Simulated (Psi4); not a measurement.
# CaI (SMILES [Ca][I]): U-wB97M-D3(BJ)/3-21G

What is the energy change on altering one bond length of CaI at U-wB97M-D3(BJ)/3-21G? The job is set up through a QCSchema input.

The results are computed with Psi4 1.11.

3 further runs of the same task are left out: 1 that didn't finish, 2 set aside as unsound or not needed.

**1. Starting point**

CaI has 2 atoms, charge 0, and is taken as a doublet. As SMILES, `[Ca][I]`. Geometry: a GFN2-xTB relaxation, a rough one for these elements and not checked as a minimum.

Bond lengths: Ca1–I2 2.927 Å.

**2. The harmonic vibrations at U-wB97M-D3(BJ)/3-21G**

input.json

```json
{
  "schema_name": "qcschema_input",
  "schema_version": 1,
  "molecule": {
    "schema_name": "qcschema_molecule",
    "schema_version": 2,
    "symbols": ["Ca", "I"],
    "geometry": [0.0, 0.0, 0.0, 0.0, 0.0, 5.53160631],
    "molecular_charge": 0,
    "molecular_multiplicity": 2,
    "fix_symmetry": "c1"
  },
  "driver": "hessian",
  "model": {
    "method": "wb97m-d3bj",
    "basis": "3-21G"
  },
  "keywords": {
    "reference": "uks",
    "scf_type": "pk",
    "rotational_symmetry_number": 1
  }
}
```

Launch:

```
psi4 --qcschema input.json -n 1 --memory 1600MB
```

stdout (excerpt; [...] marks lines left out):

```text
[...]
  Running in c1 symmetry.
[...]
  Nuclear repulsion =  191.626073982116054
[...]
  Multiplicity = 2
[...]
  Nalpha       = 37
  Nbeta        = 36
[...]
    Number of basis functions: 50
[...]
   @UKS iter   1: -7564.66269117337833   -2.45202e+00   7.53541e-03 DIIS/ADIIS
[...]
   @UKS iter  10: -7564.75779036966378   -2.27374e-11   5.08009e-09 DIIS
[...]
   @S^2 Observed:                7.512022572E-01
[...]
    Orbital Energies [Eh]
    ---------------------
    Alpha Occupied:
       1A   -1160.123235     2A   -175.974299     3A   -164.562231
       4A   -164.561550     5A   -164.561550     6A   -144.858117
       7A    -35.929721     8A    -31.033273     9A    -31.031541
      10A    -31.031541    11A    -22.910482    12A    -22.910070
      13A    -22.910070    14A    -22.908968    15A    -22.908967
      16A    -15.654447    17A    -12.698965    18A    -12.698965
      19A    -12.698525    20A     -6.465287    21A     -4.749500
      22A     -4.743269    23A     -4.743269    24A     -2.106974
      25A     -2.104802    26A     -2.104802    27A     -2.099390
      28A     -2.099334    29A     -2.029216    30A     -1.279640
      31A     -1.279640    32A     -1.279221    33A     -0.709875
      34A     -0.352201    35A     -0.315783    36A     -0.315783
[...]
  @UKS Final Energy: -7564.75779036966378
   => Energetics <=
    Nuclear Repulsion Energy =            191.6574982077926279
    One-Electron Energy =              -10786.2492170455225278
    Two-Electron Energy =                3200.7078057068770249
    DFT Exchange-Correlation Energy =    -170.8724640477405217
    Empirical Dispersion Energy =          -0.0014131910712059
    VV10 Nonlocal Energy =                  0.0000000000000000
    Total Energy =                      -7564.7577903696637804
[...]
 Multipole Moments:
 ------------------------------------------------------------------------------------
     Multipole            Electronic (a.u.)      Nuclear  (a.u.)        Total (a.u.)
 ------------------------------------------------------------------------------------
 L = 1.  Multiply by 2.5417464519 to convert [e a0] to [Debye]
 Dipole X            :         -0.0000000            0.0000000           -0.0000000
 Dipole Y            :         -0.0000000            0.0000000           -0.0000000
 Dipole Z            :         11.3671425          -13.9230150           -2.5558725
 Magnitude           :                                                    2.5558725
[...]
  -Total Gradient:
     Atom            X                  Y                   Z
    ------   -----------------  -----------------  -----------------
       1       -0.000000000000     0.000000000000     0.021615090784
       2       -0.000000000007     0.000000000004    -0.021579912515
[...]
```

The result, in JSON:

```text
{
 "driver": "hessian",
 "model": {
  "method": "wb97m-d3bj",
  "basis": "3-21G"
 },
 "success": true,
 "return_result": [-0.0038931873907268695, 2.997703777369135e-10, 1.7251071532419094e-10, 0.0038931873907268708, -2.9977037773691364e-10, -1.7251071532419096e-10, 2.997703777369135e-10, -0.003893187971636612, -3.3617126903961695e-10, -2.9977037773691364e-10, 0.0038931879716366134, 3.36171269039617e-10, 1.7251071532419094e-10, -3.3617126903961695e-10, 0.078317328927428, -1.7251071532419096e-10, 3.36171269039617e-10, -0.07831732892742801, 0.0038931873907268708, -2.9977037773691364e-10, -1.72510715324191e-10, -0.0038931873907268716, 2.9977037773691375e-10, 1.7251071532419102e-10, -2.9977037773691364e-10, 0.0038931879716366134, 3.3617126903961706e-10, 2.9977037773691375e-10, -0.003893187971636615, -3.3617126903961706e-10, -1.72510715324191e-10, 3.3617126903961706e-10, -0.07831732892742801, 1.7251071532419102e-10, -3.3617126903961706e-10, 0.07831732892742803],
 "properties": {
  "calcinfo_nbasis": 50,
  "calcinfo_nmo": 50,
  "calcinfo_nalpha": 37,
  "calcinfo_nbeta": 36,
  "calcinfo_natom": 2,
  "nuclear_repulsion_energy": 191.62607398211605,
  "return_energy": -7564.757809982532,
  "return_gradient": [-5.562110594970692e-13, 1.526369283005151e-13, 0.02154397123657943, -2.7469231400186535e-12, -3.5993426415436546e-13, -0.0215089618680539],
  "return_hessian": [-0.0038931873907268695, 2.997703777369135e-10, 1.7251071532419094e-10, 0.0038931873907268708, -2.9977037773691364e-10, -1.7251071532419096e-10, 2.997703777369135e-10, -0.003893187971636612, -3.3617126903961695e-10, -2.9977037773691364e-10, 0.0038931879716366134, 3.36171269039617e-10, 1.7251071532419094e-10, -3.3617126903961695e-10, 0.078317328927428, -1.7251071532419096e-10, 3.36171269039617e-10, -0.07831732892742801, 0.0038931873907268708, -2.9977037773691364e-10, -1.72510715324191e-10, -0.0038931873907268716, 2.9977037773691375e-10, 1.7251071532419102e-10, -2.9977037773691364e-10, 0.0038931879716366134, 3.3617126903961706e-10, 2.9977037773691375e-10, -0.003893187971636615, -3.3617126903961706e-10, -1.72510715324191e-10, 3.3617126903961706e-10, -0.07831732892742801, 1.7251071532419102e-10, -3.3617126903961706e-10, 0.07831732892742803]
 }
}
```

It took 31 s on 1 thread of Intel Xeon 6975P-C (Granite Rapids), shared host; peak memory 0.38 GiB.

**3. The distorted shape: a single-point energy at U-wB97M-D3(BJ)/3-21G**

input.json

```json
{
 "schema_name": "qcschema_input",
 "schema_version": 1,
 "molecule": {
  "schema_name": "qcschema_molecule",
  "schema_version": 2,
  "symbols": ["Ca", "I"],
  "geometry": [0.0, 0.0, -3.87204883, 0.0, 0.0, 5.53160631],
  "molecular_charge": 0,
  "molecular_multiplicity": 2,
  "fix_symmetry": "c1"
 },
 "driver": "energy",
 "model": {
  "method": "wb97m-d3bj",
  "basis": "3-21G"
 },
 "keywords": {
  "reference": "uks",
  "scf_type": "pk"
 }
}
```

Launch:

```
psi4 --qcschema input.json -n 1 --memory 1600MB
```

stdout (excerpt; [...] marks lines left out):

```text
[...]
  Running in c1 symmetry.
[...]
  Nuclear repulsion =  112.722126047680646
[...]
  Multiplicity = 2
[...]
  Nalpha       = 37
  Nbeta        = 36
[...]
    Number of basis functions: 50
[...]
   @UKS iter   1: -7564.57127042180036   -2.50679e+00   7.85395e-03 ADIIS/DIIS
[...]
   @UKS iter  11: -7564.69774357164533   -1.26965e-08   1.66718e-07 DIIS
[...]
   @S^2 Observed:                7.705210725E-01
[...]
  @UKS Final Energy: -7564.69774357164533
   => Energetics <=
    Nuclear Repulsion Energy =            112.7221260476806464
    One-Electron Energy =              -10628.8224261660143384
    Two-Electron Energy =                3122.2210643631365201
    DFT Exchange-Correlation Energy =    -170.8176487072540226
    Empirical Dispersion Energy =          -0.0008591091936347
    VV10 Nonlocal Energy =                  0.0000000000000000
    Total Energy =                      -7564.6977435716453328
[...]
 Multipole Moments:
 ------------------------------------------------------------------------------------
     Multipole            Electronic (a.u.)      Nuclear  (a.u.)        Total (a.u.)
 ------------------------------------------------------------------------------------
 L = 1.  Multiply by 2.5417464519 to convert [e a0] to [Debye]
 Dipole X            :          0.0000000            0.0000000            0.0000000
 Dipole Y            :          0.0000000            0.0000000            0.0000000
 Dipole Z            :         19.8871767          -23.6728166           -3.7856399
 Magnitude           :                                                    3.7856399
[...]
```

The result, in JSON:

```text
{
 "driver": "energy",
 "model": {
  "method": "wb97m-d3bj",
  "basis": "3-21G"
 },
 "success": true,
 "return_result": -7564.697743571645,
 "properties": {
  "calcinfo_nbasis": 50,
  "calcinfo_nmo": 50,
  "calcinfo_nalpha": 37,
  "calcinfo_nbeta": 36,
  "calcinfo_natom": 2,
  "nuclear_repulsion_energy": 112.72212604768065,
  "return_energy": -7564.697743571645,
  "scf_one_electron_energy": -10628.822426166014,
  "scf_two_electron_energy": 3122.2210643631365,
  "scf_xc_energy": -170.81764870725402,
  "scf_dispersion_correction_energy": -0.0008591091936346741,
  "scf_dipole_moment": [2.6014448883489878e-14, 1.4322269310979127e-14, -3.7856398871667665],
  "scf_total_energy": -7564.697743571645,
  "scf_iterations": 11
 }
}
```

Wall time 6 s (1 thread of Intel Xeon 6975P-C (Granite Rapids), shared host); peak memory 0.31 GiB.

**4. What came out**

Level: U-wB97M-D3(BJ)/3-21G.

| quantity | value |
| --- | --- |
| first shape: total energy | -7564.75781 Eh |
| first shape: dipole moment | 6.50 D |
| first shape: dispersion energy | -3.71 kJ/mol |
| first shape: ⟨S²⟩ | 0.751 |
| distorted shape: total energy | -7564.69774 Eh |
| distorted shape: dipole moment | 9.62 D |
| distorted shape: HOMO energy (highest over α and β) | -6.43 eV |
| distorted shape: LUMO energy (lowest over α and β) | -3.00 eV |
| distorted shape: dispersion energy | -2.26 kJ/mol |
| distorted shape: ⟨S²⟩ | 0.771 |
| energy change with the Ca1–I2 bond stretched from 2.927 to 4.976 Å | 1.634 eV |

In words: With the Ca1–I2 bond stretched from 2.927 to 4.976 Å the energy rises by 1.63 eV (38 kcal/mol). The first shape isn't relaxed at this level, so the change isn't measured from a minimum. Relativity is left out (first shape) although the molecule holds a heavy atom. Relativity is left out (distorted shape) although the molecule holds a heavy atom.
